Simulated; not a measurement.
# SnGe2Te3: further runs on a relaxed guess, part 2 of 3

The task, for SnGe2Te3: compute bands, density of states and charges, tighten the relaxation and test it by its phonons.

DFT PBE, scalar-relativistic, plane waves, PAW.

## Step 3: Tight relaxation for the response runs, on the response runs' mesh and smearing

The input, input.yaml:

```yaml
crystal:
  lattice:
    - [3.8890065936, -2.1603003246, 0.0071298073]
    - [3.8890065936, 2.1603003246, 0.0071298073]
    - [-0.2869031405, 0.0, 10.6586839059]
  atoms:
    - { symbol: Sn, position: [0.0105419141, 0.0105419141, 0.4956628639] }
    - { symbol: Ge, position: [0.6894925179, 0.6894925179, 0.8364683884] }
    - { symbol: Ge, position: [0.3562482388, 0.3562482388, 0.1553788315] }
    - { symbol: Te, position: [0.3139825179, 0.3139825179, 0.6851027884] }
    - { symbol: Te, position: [0.6479511038, 0.6479511038, 0.3230438781] }
    - { symbol: Te, position: [0.9809040992, 0.9809040992, 0.0043432497] }
basis:
  ecutwfc: 420
kpoints:
  mp_grid: { grid: [10, 10, 4] }
hamiltonian:
  xc: pbe
scf:
  occupations: { method: fixed }
output:
  forces: true
  stress: true
  eigenvalues: true
relax:
  adjacent_minimum: "off"
  f_tol: 0.001
  max_steps: 60
  cell: { stress_tol: 0.01 }
```

Run with:

```
$ dft run input.yaml --threads 4 --pin off --max-ram 8192MiB --backend cpu --events-out ev --progress --plain --runs-dir out
```

What it wrote:

```text
Warning: RAYON_NUM_THREADS=4 ignored (pool sized by the plan → 4); use --threads N
Engine: dft, x86_64-unknown-linux-gnu
Pseudopotentials: kind: paw
Pseudopotential: Sn, paw, valence charge 14, recommended cutoff 420 eV (normal), Sn.paw
Pseudopotential: Ge, paw, valence charge 14, recommended cutoff 420 eV (normal), Ge.paw
Pseudopotential: Te, paw, valence charge 16, recommended cutoff 420 eV (normal), Te.paw
Functional definition: PBE
  parameter kappa = 0.804
  parameter beta = 0.06672455060314922
  exchange = pbe_x(kappa = kappa, mu = beta*pi^2/3)
  correlation = pbe_c(beta = beta)
Crystal: 6 atoms, lattice volume = 179.105 Å³
Basis set: ecut = 420 eV, 3525 PW (Γ), exchange–correlation on 60×60×144 points (8 copies of the dense FFT grid, shifted against one another)
Bands: 54, of which v1, the nominal top of the filled ones, is band 45 counted from 1 (44 counted from 0)
Symmetry: 2 space group operations
Space group: Cm (ITA 8), of the structure as read, at distance tolerance 5.6e-5 Å
k-points: 117 of 400 (time reversal used)
Non-local potential: Sn, projectors of the file, l = 0: 2, l = 1: 2, l = 2: 2, l = 3: 2
Non-local potential: Ge, projectors of the file, l = 0: 2, l = 1: 2, l = 2: 3, l = 3: 1
Non-local potential: Te, projectors of the file, l = 0: 2, l = 1: 2, l = 2: 2, l = 3: 2
PAW form: soft (Blöchl's): semilocal exchange-correlation on the pseudo side does not see the compensation charge
PAW one-centre angular grid: Sn, 590 points (default); XC on 64 Gauss nodes
PAW one-centre angular grid: Ge, 590 points (default); XC on 64 Gauss nodes
PAW one-centre angular grid: Te, 590 points (default); XC on 64 Gauss nodes
Initial density: superposition of atomic densities (neutral atoms: chi_scale 0, normalization atom), corrected by the library's trained network
Initial wavefunctions: pseudopotential atomic-orbital guess
Functional: x = pbe(κ = 0.804, μ = 0.2195149727645171), c = pbe(β = 0.06672455060314922)
SCF iter   1: F=—  HF=-35554.948319 eV  |F-HF|=—  |Δ(HF+E_count)|=         —  Δρ=1.44e-3  dr2=5.45e-3  ethr=1.77e-3  ⟨swp⟩=5.0  Hψ=20253  notcnv=0  defer=781
preconditioner: auto → Resta (q_TF=auto, 2.433 Å⁻¹)  ε∞=4.5  [insulator: Δε(μ)=0.494 eV  Ē_g=8.074 eV  n_scr=46 (ndim 8)  ℏωp=15.2 eV  f_vac=0.010  ε∞_Penn≈4.5]
SCF iter   2: F=—  HF=-35554.944433 eV  |F-HF|=—  |Δ(HF+E_count)|=   3.89e-3  Δρ=7.13e-4  dr2=1.00e-3  ethr=6.05e-6  ⟨swp⟩=3.5  Hψ=15101  notcnv=0  defer=817
SCF iter   3: F=—  HF=-35554.944541 eV  |F-HF|=—  |Δ(HF+E_count)|=   1.08e-4  Δρ=2.25e-4  dr2=1.50e-4  ethr=1.11e-6  ⟨swp⟩=2.0  Hψ=8761  notcnv=0  defer=819
SCF iter   4: F=—  HF=-35554.944563 eV  |F-HF|=—  |Δ(HF+E_count)|=   2.25e-5  Δρ=9.17e-5  dr2=1.46e-5  ethr=1.66e-7  ⟨swp⟩=2.2  Hψ=7622  notcnv=0  defer=628
SCF iter   5: F=—  HF=-35554.944615 eV  |F-HF|=—  |Δ(HF+E_count)|=   5.12e-5  Δρ=3.24e-5  dr2=3.57e-6  ethr=1.62e-8  ⟨swp⟩=2.0  Hψ=11242  notcnv=0  defer=483
SCF iter   6: F=—  HF=-35554.944616 eV  |F-HF|=—  |Δ(HF+E_count)|=   1.28e-6  Δρ=1.00e-5  dr2=2.18e-7  ethr=3.96e-9  ⟨swp⟩=2.0  Hψ=7678  notcnv=0  defer=486
SCF iter   7: F=-35554.944616 eV  HF=-35554.944616 eV  |F-HF|=2.94e-8  |Δ(HF+E_count)|=   1.49e-7  Δρ=3.85e-6  dr2=4.27e-8  ethr=1.11e-10  ⟨swp⟩=12.4  Hψ=33820  notcnv=0
SCF 1 converged in 7 iterations: F = -35554.944616 eV  dr2 = 4.27e-8
relax step   1: F+E_penalty+E_count = -35554.94461595 eV  Δ(F+E_penalty+E_count) = +0.000e0 eV  max|allowed force component| = 9.177e-3 eV/Å  Δτ_max = 0.0000 Å  P = +0.018 GPa  Ω = 179.105 Å³  (7 SCF iters, dr2 threshold 1.00e-7 eV, accepted)
Crystal: 6 atoms, lattice volume = 179.191 Å³
Initial density: handed on by an earlier stage of this run
Initial wavefunctions: those handed on with the density
iter 1 solved again at ethr=2.97e-8 eV; its pass at ethr=3.10e-3 eV (dr2=2.67e-5 eV) is discarded
SCF iter   1: F=—  HF=-35554.944584 eV  |F-HF|=—  |Δ(HF+E_count)|=         —  Δρ=8.37e-5  dr2=2.64e-5  ethr=2.97e-8  ⟨swp⟩=2.8  Hψ=23671  notcnv=0  defer=811
preconditioner: auto → Resta (q_TF=auto, 2.432 Å⁻¹)  ε∞=4.5  [insulator: Δε(μ)=0.495 eV  Ē_g=8.072 eV  n_scr=46 (ndim 8)  ℏωp=15.2 eV  f_vac=0.010  ε∞_Penn≈4.5]
SCF iter   2: F=—  HF=-35554.944627 eV  |F-HF|=—  |Δ(HF+E_count)|=   4.34e-5  Δρ=4.72e-5  dr2=5.02e-6  ethr=2.94e-8  ⟨swp⟩=2.0  Hψ=6819  notcnv=0  defer=367
SCF iter   3: F=—  HF=-35554.944622 eV  |F-HF|=—  |Δ(HF+E_count)|=   4.74e-6  Δρ=1.58e-5  dr2=1.33e-6  ethr=5.58e-9  ⟨swp⟩=2.0  Hψ=9139  notcnv=0  defer=343
SCF iter   4: F=—  HF=-35554.944622 eV  |F-HF|=—  |Δ(HF+E_count)|=   6.99e-8  Δρ=5.81e-6  dr2=8.62e-8  ethr=1.48e-9  ⟨swp⟩=2.1  Hψ=6925  notcnv=0  defer=343
SCF iter   5: F=—  HF=-35554.944622 eV  |F-HF|=—  |Δ(HF+E_count)|=   3.30e-8  Δρ=1.93e-6  dr2=9.94e-9  ethr=9.58e-11  ⟨swp⟩=2.0  Hψ=9486  notcnv=0  defer=343
SCF iter   6: F=-35554.944622 eV  HF=-35554.944622 eV  |F-HF|=6.55e-10  |Δ(HF+E_count)|=  4.07e-10  Δρ=7.79e-7  dr2=1.23e-9  ethr=5.85e-12  ⟨swp⟩=10.1  Hψ=31275  notcnv=0
SCF 2 converged in 6 iterations: F = -35554.944622 eV  dr2 = 1.23e-9
relax step   2: F+E_penalty+E_count = -35554.94462236 eV  Δ(F+E_penalty+E_count) = -6.410e-6 eV  max|allowed force component| = 6.848e-3 eV/Å  Δτ_max = 0.0034 Å  P = -0.007 GPa  Ω = 179.191 Å³  energy of the carried Pulay correction = -1.368e-5 eV  (6 SCF iters, dr2 threshold 5.26e-9 eV, accepted)
Crystal: 6 atoms, lattice volume = 179.169 Å³
iter 1 solved again at ethr=5.66e-9 eV; its pass at ethr=3.10e-3 eV (dr2=5.10e-6 eV) is discarded
SCF iter   1: F=—  HF=-35554.944599 eV  |F-HF|=—  |Δ(HF+E_count)|=         —  Δρ=3.81e-5  dr2=5.09e-6  ethr=5.66e-9  ⟨swp⟩=2.6  Hψ=23365  notcnv=0  defer=393
preconditioner: auto → Resta (q_TF=auto, 2.433 Å⁻¹)  ε∞=4.5  [insulator: Δε(μ)=0.495 eV  Ē_g=8.073 eV  n_scr=46 (ndim 8)  ℏωp=15.2 eV  f_vac=0.010  ε∞_Penn≈4.5]
SCF iter   2: F=—  HF=-35554.944643 eV  |F-HF|=—  |Δ(HF+E_count)|=   4.43e-5  Δρ=2.23e-5  dr2=1.01e-6  ethr=5.66e-9  ⟨swp⟩=2.0  Hψ=6782  notcnv=0  defer=394
SCF iter   3: F=—  HF=-35554.944643 eV  |F-HF|=—  |Δ(HF+E_count)|=   5.42e-8  Δρ=6.85e-6  dr2=3.30e-7  ethr=1.12e-9  ⟨swp⟩=2.0  Hψ=6964  notcnv=0  defer=394
SCF iter   4: F=—  HF=-35554.944643 eV  |F-HF|=—  |Δ(HF+E_count)|=   1.71e-8  Δρ=2.61e-6  dr2=1.63e-8  ethr=3.66e-10  ⟨swp⟩=2.0  Hψ=6698  notcnv=0  defer=396
SCF iter   5: F=-35554.944643 eV  HF=-35554.944643 eV  |F-HF|=1.38e-9  |Δ(HF+E_count)|=   5.22e-9  Δρ=8.55e-7  dr2=1.81e-9  ethr=3.26e-12  ⟨swp⟩=9.5  Hψ=32160  notcnv=0
SCF 3 converged in 5 iterations: F = -35554.944643 eV  dr2 = 1.81e-9
relax step   3: F+E_penalty+E_count = -35554.94464275 eV  Δ(F+E_penalty+E_count) = -2.038e-5 eV  max|allowed force component| = 1.548e-3 eV/Å  Δτ_max = 0.0017 Å  P = +0.000 GPa  Ω = 179.169 Å³  energy of the carried Pulay correction = -1.017e-5 eV  (5 SCF iters, dr2 threshold 2.93e-9 eV, accepted)
Crystal: 6 atoms, lattice volume = 179.173 Å³
iter 1 solved again at ethr=5.45e-11 eV; its pass at ethr=3.10e-3 eV (dr2=4.90e-8 eV) is discarded
SCF iter   1: F=—  HF=-35554.944598 eV  |F-HF|=—  |Δ(HF+E_count)|=         —  Δρ=4.73e-6  dr2=5.19e-8  ethr=5.45e-11  ⟨swp⟩=3.0  Hψ=24013  notcnv=0  defer=3
SCF iter   2: F=—  HF=-35554.944643 eV  |F-HF|=—  |Δ(HF+E_count)|=   4.49e-5  Δρ=2.75e-6  dr2=1.24e-8  ethr=5.45e-11  ⟨swp⟩=2.0  Hψ=9486  notcnv=0  defer=3
SCF iter   3: F=—  HF=-35554.944643 eV  |F-HF|=—  |Δ(HF+E_count)|=  3.35e-10  Δρ=1.19e-6  dr2=3.21e-9  ethr=1.38e-11  ⟨swp⟩=1.9  Hψ=6756  notcnv=0  defer=3
SCF iter   4: F=-35554.944643 eV  HF=-35554.944643 eV  |F-HF|=1.46e-11  |Δ(HF+E_count)|=  3.49e-10  Δρ=2.14e-7  dr2=1.15e-10  ethr=1.00e-12  ⟨swp⟩=6.4  Hψ=31575  notcnv=0
SCF 4 converged in 4 iterations: F = -35554.944643 eV  dr2 = 1.15e-10
relax step   4: F+E_penalty+E_count = -35554.94464272 eV  Δ(F+E_penalty+E_count) = +2.831e-8 eV  max|allowed force component| = 9.986e-4 eV/Å  Δτ_max = 0.0002 Å  P = +0.000 GPa  Ω = 179.173 Å³  energy of the carried Pulay correction = -1.076e-5 eV  (4 SCF iters, dr2 threshold 1.50e-10 eV, accepted)
Initial wavefunctions: pseudopotential atomic-orbital guess (no wavefunctions were taken with the density)
iter 1 solved again at ethr=1.25e-7 eV; its pass at ethr=3.10e-3 eV (dr2=1.13e-4 eV) is discarded
SCF iter   1: F=—  HF=-35554.944588 eV  |F-HF|=—  |Δ(HF+E_count)|=         —  Δρ=2.85e-5  dr2=3.24e-8  ethr=1.25e-7  ⟨swp⟩=4.0  Hψ=35918  notcnv=0  defer=817
eigensolver tolerance schedule: the retry pair's looser diagonalisation over-reported the residual by 3475.09 of it (diagonalisation noise at 0.16 of the residual, at the tolerance the schedule requests for it); recorded, not acted on — ethr = c·dr2/N_el stays at c = 1.0e-1
preconditioner: auto → Resta (q_TF=auto, 2.433 Å⁻¹)  ε∞=4.5  [insulator: Δε(μ)=0.495 eV  Ē_g=8.074 eV  n_scr=46 (ndim 8)  ℏωp=15.2 eV  f_vac=0.010  ε∞_Penn≈4.5]
SCF iter   2: F=—  HF=-35554.944650 eV  |F-HF|=—  |Δ(HF+E_count)|=   6.21e-5  Δρ=1.44e-5  dr2=8.44e-9  ethr=3.61e-11  ⟨swp⟩=3.1  Hψ=14415  notcnv=0  defer=791
SCF iter   3: F=—  HF=-35554.944657 eV  |F-HF|=—  |Δ(HF+E_count)|=   6.17e-6  Δρ=2.26e-6  dr2=1.23e-9  ethr=9.38e-12  ⟨swp⟩=2.0  Hψ=9482  notcnv=0  defer=791
SCF iter   4: F=—  HF=-35554.944657 eV  |F-HF|=—  |Δ(HF+E_count)|=   1.47e-7  Δρ=2.81e-7  dr2=5.92e-11  ethr=1.36e-12  ⟨swp⟩=2.0  Hψ=9485  notcnv=0  defer=791
SCF iter   5: F=—  HF=-35554.944657 eV  |F-HF|=—  |Δ(HF+E_count)|=   1.78e-9  Δρ=7.71e-8  dr2=1.28e-11  ethr=1.00e-12  ⟨swp⟩=1.0  Hψ=5976  notcnv=0  defer=791
SCF iter   6: F=-35554.944657 eV  HF=-35554.944657 eV  |F-HF|=7.28e-12  |Δ(HF+E_count)|=    0.00e0  Δρ=3.03e-8  dr2=1.60e-12  ethr=1.00e-12  ⟨swp⟩=12.3  Hψ=38397  notcnv=0
SCF 5 converged in 6 iterations: F = -35554.944657 eV  dr2 = 1.60e-12
relax step   5: F+E_penalty+E_count = -35554.94465680 eV  Δ(F+E_penalty+E_count) = -1.408e-5 eV  max|allowed force component| = 9.995e-4 eV/Å  Δτ_max = 0.0000 Å  P = +0.000 GPa  Ω = 179.173 Å³  stress off target by 1.27e-3 GPa  SCF on the basis re-selected at this cell (its energy is not comparable with the rows above)  (6 SCF iters)
basis re-selected at this cell: Δ(F+E_penalty+E_count) = -1.408e-5 eV, ΔP = -0.000 GPa vs the last step (what re-selecting the basis moved, of the pressure what is left beyond the Pulay correction that the steps carried, after the strain that the cell walked since its last selection, with what the two solves' SCF thresholds leave and, on support functions, any second-order correction that the steps lacked; it is no measure of the basis error at this ecutwfc). This SCF's stress stands 1.27e-3 GPa from its target on what of the cell is left free (relax.cell.stress_tol is 1.00e-2 GPa) and its largest allowed force component is 1.00e-3 eV/Å (relax.f_tol is 1.00e-3 eV/Å): within both
SCF converged after 6 iterations
Free energy (F): -35554.944657 eV
Harris-Foulkes:  -35554.944657 eV  (|F-HF|=7.28e-12)
Internal energy: -35554.944657 eV  (E = F + TS)
E sigma→0 (E₀):  -35554.944657 eV
Fermi energy:    8.594774 eV
--- Per-component energies (eV) ---
  E_band       = -1195.217221
  E_kinetic    = 943.121217
  E_local      = -9553.627528  (includes V_loc(G=0)·N_el)
  E_nonlocal   = -136.265390
  E_hartree    = 5092.016843
  E_xc         = -905.430472
  E_vxc        = -535.285265  (∫ρ·V_xc dr)
  E_paw        = -22149.777871  (= ΣΔE_a)
  E_vpaw       = -2097.193959  (= ΣTr[D̂ρ^β])
  E_aug_tail   = 0.000058  (compensation charges beyond the density's cutoff)
  E_ewald      = -8844.981513
  E_smearing   = -0.000000  (= −TS)
  E_closure    = 0.000000  (closes the sum)
  Σ components = -35554.944657   (vs F -35554.944657, Δ=0.00e0)
--- Forces (eV/Å), atoms counted from 1 ---
  atom   1  Sn     0.00056682     0.00000000     0.00033436
  atom   2  Ge     0.00099955     0.00000000     0.00021891
  atom   3  Ge     0.00007763     0.00000000     0.00025186
  atom   4  Te    -0.00076077     0.00000000    -0.00017023
  atom   5  Te    -0.00032189    -0.00000000    -0.00030458
  atom   6  Te    -0.00056128    -0.00000000    -0.00033024
  max |Σ_I F_I| component: 9.33e-8 eV/Å
--- Stress (GPa, compression-positive) ---
        0.001242       0.000000      -0.000237
        0.000000       0.000144       0.000000
       -0.000237       0.000000      -0.000440
  P = ⅓ Tr σ = 0.0003 GPa (0.003 kbar)
--- Band table (eV; the first three rows and the last of 117) ---
  k-point 0: bands = ["-28.1960", "-28.1935", "-28.1867", "-28.1813", "-28.1789", "-28.1652", "-28.1638", "-28.1451", "-28.1451", "-28.1399", "-28.1391", "-28.1352", "-28.1331", "-28.1201", "-28.1174", "-16.1907", "-16.1900", "-16.1873", "-16.1861", "-16.1840", "-16.1824", "-16.1806", "-16.1800", "-16.1798", "-16.1767", "-12.9225", "-12.9150", "-12.9115", "-12.9062", "-12.9022", "-4.0303", "-3.1606", "-2.9447", "0.9200", "1.2801", "3.7239", "6.7480", "6.7740", "6.8113", "6.8323", "6.9259", "7.0960", "7.2446", "7.8866", "8.3439", "9.6794", "9.7639", "9.9803", "10.0029", "10.1344", "10.2823", "11.5478", "11.9549", "11.9646"]
  k-point 1: bands = ["-28.1960", "-28.1935", "-28.1867", "-28.1813", "-28.1789", "-28.1652", "-28.1638", "-28.1451", "-28.1451", "-28.1399", "-28.1391", "-28.1352", "-28.1331", "-28.1201", "-28.1174", "-16.1907", "-16.1900", "-16.1873", "-16.1861", "-16.1840", "-16.1824", "-16.1806", "-16.1800", "-16.1798", "-16.1767", "-12.9225", "-12.9150", "-12.9115", "-12.9062", "-12.9022", "-3.9781", "-3.4255", "-2.6773", "0.4276", "1.9291", "3.4571", "6.7539", "6.7630", "6.7855", "6.8271", "7.0405", "7.1374", "7.2460", "7.8051", "8.4480", "9.3140", "9.5503", "9.7847", "10.3178", "10.6230", "10.6611", "11.4086", "11.7528", "11.7724"]
  k-point 2: bands = ["-28.1960", "-28.1935", "-28.1867", "-28.1813", "-28.1789", "-28.1652", "-28.1638", "-28.1451", "-28.1451", "-28.1399", "-28.1391", "-28.1352", "-28.1331", "-28.1201", "-28.1174", "-16.1907", "-16.1900", "-16.1873", "-16.1861", "-16.1840", "-16.1824", "-16.1806", "-16.1800", "-16.1798", "-16.1767", "-12.9225", "-12.9150", "-12.9115", "-12.9062", "-12.9022", "-3.8914", "-3.6159", "-2.5132", "0.1654", "2.5868", "2.9494", "6.7542", "6.7608", "6.7771", "6.8209", "7.0891", "7.2425", "7.2474", "7.7121", "8.5789", "9.0896", "9.3936", "9.6738", "10.7712", "10.9625", "11.1330", "11.2985", "11.3483", "11.3487"]
  k-point 116: bands = ["-28.1962", "-28.1934", "-28.1860", "-28.1809", "-28.1788", "-28.1652", "-28.1638", "-28.1455", "-28.1442", "-28.1402", "-28.1383", "-28.1345", "-28.1329", "-28.1195", "-28.1175", "-16.1912", "-16.1909", "-16.1888", "-16.1860", "-16.1846", "-16.1812", "-16.1803", "-16.1791", "-16.1786", "-16.1764", "-12.9289", "-12.9149", "-12.9072", "-12.9044", "-12.8989", "-2.8445", "-2.5155", "-2.3961", "0.2870", "0.9607", "1.7020", "4.0291", "4.1398", "5.4933", "5.8187", "5.9057", "6.1583", "7.2475", "7.2994", "8.3344", "9.4679", "9.4870", "9.7406", "11.4744", "11.7157", "12.5857", "12.6673", "13.3368", "13.5945"]
--- Relaxed structure (4 steps of the walk, 4 accepted, 1 SCFs on fresh bases) ---
  F+E_penalty+E_count = -35554.94465680 eV   max|allowed force component| = 9.995e-4 eV/Å   (the final SCF, on the basis selected at the relaxed cell)
  cell:  # Å, volume = 179.1730 Å³
    - [3.8911651894078605, -2.159968570112637, 0.006855590511649453]
    - [3.8911651894078605, 2.159968570112637, 0.006855590511649453]
    - [-0.2878135485106334, 4.7188987891065955e-20, 10.658471385591717]
  atoms:
    - { symbol: Sn, position: [0.01059169538318602, 0.01059169538318602, 0.4958260475291582] }
    - { symbol: Ge, position: [0.6895308104520991, 0.6895308104520991, 0.8364259566231816] }
    - { symbol: Ge, position: [0.35612754830198257, 0.35612754830198257, 0.15533482924997893] }
    - { symbol: Te, position: [0.31389545867943663, 0.31389545867943663, 0.6850499124597286] }
    - { symbol: Te, position: [0.6480488167663969, 0.6480488167663969, 0.32315801375842895] }
    - { symbol: Te, position: [0.9809260621168983, 0.9809260621168983, 0.004205240379523886] }
```

It took 95 s on 4 threads of Intel Xeon Platinum 8488C (Sapphire Rapids), shared host; peak memory 1.1 GiB.

Relaxation path:

| step | energy from step 1 (eV/cell) | largest force component (eV/Å) | pressure (GPa) | volume (Å³) |
| --- | --- | --- | --- | --- |
| 1 | 0.0000 | 0.0092 | 0.02 | 179.11 |
| 2 | 0.0000 | 0.0068 | -0.01 | 179.19 |
| 3 | 0.0000 | 0.0015 | 0.00 | 179.17 |
| 4 | 0.0000 | 0.0010 | 0.00 | 179.17 |
| 5 | 0.0000 | 0.0010 | 0.00 | 179.17 |

Step 1 is the start. Step 5 repeats the geometry before it on a plane-wave basis chosen anew for that cell, so its energy need not be comparable with the rows above.

Lengths and angles in the start's conventional setting:

|  | before | after | change |
| --- | --- | --- | --- |
| a (Å) | 7.778 | 7.782 | +0.1 % |
| b (Å) | 4.321 | 4.320 | 0.0 % |
| c (Å) | 10.663 | 10.662 | 0.0 % |
| volume (Å³/atom) | 29.85 | 29.86 | 0.0 % |
| shortest distance (Å) | 2.853 | 2.853 | 0.0 % |
| space group (0.01 Å) | Cm | Cm | same |

The run keeps the 2 symmetry operations of the start, so it could not have lowered the symmetry.

(Continued in part 3 of 3.)
